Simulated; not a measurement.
**HF/6-31G(d) (spherical functions) run of CH8OSi2 (SMILES C[SiH2][SiH2]O)**

What is the vertical ionisation energy of CH8OSi2 at HF/6-31G* (spherical functions)? 

The results are computed with an electronic-structure code.

88 further runs of the same task are left out: 88 set aside as unsound or not needed. Runs told in other sessions of the task aren't counted.

## (1) Starting point

The species is CH8OSi2 (12 atoms), meant as a singlet with charge 0. SMILES: `C[SiH2][SiH2]O`. Geometry: relaxed at PBE0-D4/def2-TZVP. This is one conformer, not always the lowest.

Bond lengths: C1–Si2 1.878 Å, Si2–Si3 2.348 Å, Si3–O4 1.656 Å, C1–H5 1.092 Å, C1–H6 1.092 Å, C1–H7 1.092 Å, Si2–H8 1.491 Å, Si2–H9 1.494 Å, Si3–H10 1.495 Å, Si3–H11 1.486 Å, O4–H12 0.958 Å. Some angles: C1–Si2–Si3 111.4°, Si2–Si3–O4 112.9°, C1–Si2–H8 110.3°, C1–Si2–H9 109.9°, Si3–Si2–H8 109.8°, Si3–Si2–H9 108.3°, Si2–C1–H5 110.9°, Si2–C1–H6 110.7°, Si2–C1–H7 110.8°, Si2–Si3–H10 108.5°.

## (2) A single-point energy at HF/6-31G(d) (spherical functions)

Contents of molecule.yaml:

```yaml
crystal:
  periodic: [false, false, false]
  atoms:
    - symbol: C
      position_ang: [-1.363900, 1.513800, -0.148900]
    - symbol: Si
      position_ang: [-0.392800, 0.194400, 0.769900]
    - symbol: Si
      position_ang: [0.929600, -1.075200, -0.697500]
    - symbol: O
      position_ang: [1.869100, -2.191700, 0.084900]
    - symbol: H
      position_ang: [-0.692800, 2.186400, -0.687200]
    - symbol: H
      position_ang: [-1.958800, 2.110300, 0.546100]
    - symbol: H
      position_ang: [-2.043300, 1.060200, -0.874000]
    - symbol: H
      position_ang: [-1.318500, -0.701500, 1.520400]
    - symbol: H
      position_ang: [0.506600, 0.832900, 1.777800]
    - symbol: H
      position_ang: [1.768000, -0.141100, -1.510100]
    - symbol: H
      position_ang: [0.088400, -1.859400, -1.638400]
    - symbol: H
      position_ang: [2.426500, -1.874200, 0.796300]
basis:
  gaussian:
    orbitals: 6-31G_st_-spherical.json
hamiltonian:
  xc: hf
accuracy: high
output:
  orbitals: {seedname: orbitals}
```

The basis set 6-31G* is read from a file made from the Basis Set Exchange's data (not shown).

On the command line:

```bash
$ dft run molecule.yaml --threads 1 --pin off --max-ram 2610MiB --events-out events.jsonl --progress --plain --runs-dir runs
```

Standard output:

```text
Warning: RAYON_NUM_THREADS=1 ignored (pool sized by the plan → 1); use --threads N
Functional definition: HF
  name "HF"
  exchange = exact_x
  correlation = 0
1893 factors; integrals over basis functions are off by at most 5.9e-9 eV
mean field evaluation 1: about -18915.4985 eV, gradient 3.6e1 eV
mean field evaluation 2: about -18915.6074 eV, gradient 3.6e1 eV
mean field evaluation 4: about -18918.6405 eV, gradient 3.4e0 eV
mean field evaluation 8: about -18918.6862 eV, gradient 1.7e-1 eV
mean field -18918.68638609 eV, -695.2489011427 hartree, gradient 6.9e-8 eV, S^2 0.000000; 0 other end points of the search recorded, 0 dependent functions left out
reference -18918.68638609 eV, -695.2489011427 hartree; 25, 25 occupied and 55, 55 virtual orbitals, 1893 factors
Total energy: -18918.68638609 eV, -695.2489011427 hartree
```

Wall time 1.7 s (1 thread of Intel Xeon 6975P-C (Granite Rapids), shared host); peak memory 0.22 GiB.

## (3) The doublet cation

Contents of in.yaml:

```yaml
crystal:
  periodic: [false, false, false]
  atoms:
    - {symbol: C, position_ang: [-1.363900, 1.513800, -0.148900]}
    - {symbol: Si, position_ang: [-0.392800, 0.194400, 0.769900]}
    - {symbol: Si, position_ang: [0.929600, -1.075200, -0.697500]}
    - {symbol: O, position_ang: [1.869100, -2.191700, 0.084900]}
    - {symbol: H, position_ang: [-0.692800, 2.186400, -0.687200]}
    - {symbol: H, position_ang: [-1.958800, 2.110300, 0.546100]}
    - {symbol: H, position_ang: [-2.043300, 1.060200, -0.874000]}
    - {symbol: H, position_ang: [-1.318500, -0.701500, 1.520400]}
    - {symbol: H, position_ang: [0.506600, 0.832900, 1.777800]}
    - {symbol: H, position_ang: [1.768000, -0.141100, -1.510100]}
    - {symbol: H, position_ang: [0.088400, -1.859400, -1.638400]}
    - {symbol: H, position_ang: [2.426500, -1.874200, 0.796300]}
basis:
  gaussian:
    orbitals: 6-31G_st_-spherical.json
magnetization:
  spin_polarized: true
  initial_magnetization: 1
hamiltonian:
  xc: hf
output: {orbitals: {seedname: orbitals}}
total_charge: 1
accuracy: high
```

The basis set 6-31G* is read from a file made from the Basis Set Exchange's data (not shown).

On the command line:

```bash
$ dft run in.yaml --threads 1 --pin off --max-ram 2610MiB --events-out events.jsonl --progress --plain --runs-dir runs
```

Standard output:

```text
Warning: RAYON_NUM_THREADS=1 ignored (pool sized by the plan → 1); use --threads N
[... 4 set-up lines as earlier in the session ...]
1891 factors; integrals over basis functions are off by at most 5.9e-9 eV
mean field evaluation 1: about -18903.3767 eV, gradient 3.6e1 eV
mean field evaluation 2: about -18903.4838 eV, gradient 3.6e1 eV
mean field evaluation 4: about -18909.2787 eV, gradient 3.4e0 eV
mean field evaluation 8: about -18909.4166 eV, gradient 2.1e-1 eV
mean field evaluation 16: about -18909.4191 eV, gradient 2.5e-7 eV
mean field evaluation 32: about -18909.2259 eV, gradient 1.2e0 eV
mean field -18909.41912625 eV, -694.9083356251 hartree, gradient 2.4e-8 eV, S^2 0.761605; 0 other end points of the search recorded, 0 dependent functions left out
reference -18909.41912625 eV, -694.9083356251 hartree; 25, 24 occupied and 55, 56 virtual orbitals, 1891 factors
Total energy: -18909.41912625 eV, -694.9083356251 hartree
```

It took 2.9 s on 1 thread of Intel Xeon 6975P-C (Granite Rapids), shared host; peak memory 0.29 GiB.

## (4) What came out

At HF/6-31G* (spherical functions):

```
                                          quantity          value
                     singlet CH8OSi2: total energy  -695.24890 Eh
                      singlet CH8OSi2: HOMO energy      -10.37 eV
                      singlet CH8OSi2: LUMO energy        3.01 eV
                    singlet CH8OSi2: HOMO–LUMO gap       13.38 eV
                      doublet cation: total energy  -694.90834 Eh
doublet cation: HOMO energy (highest over α and β)      -17.67 eV
 doublet cation: LUMO energy (lowest over α and β)       -8.17 eV
                              doublet cation: ⟨S²⟩          0.762
vertical ionisation energy (to the doublet cation)       9.267 eV
```

Removing an electron at fixed nuclei costs 9.27 eV (214 kcal/mol). −ε(HOMO) before ionisation, 10.37 eV, is 1.10 eV above this ionisation energy.
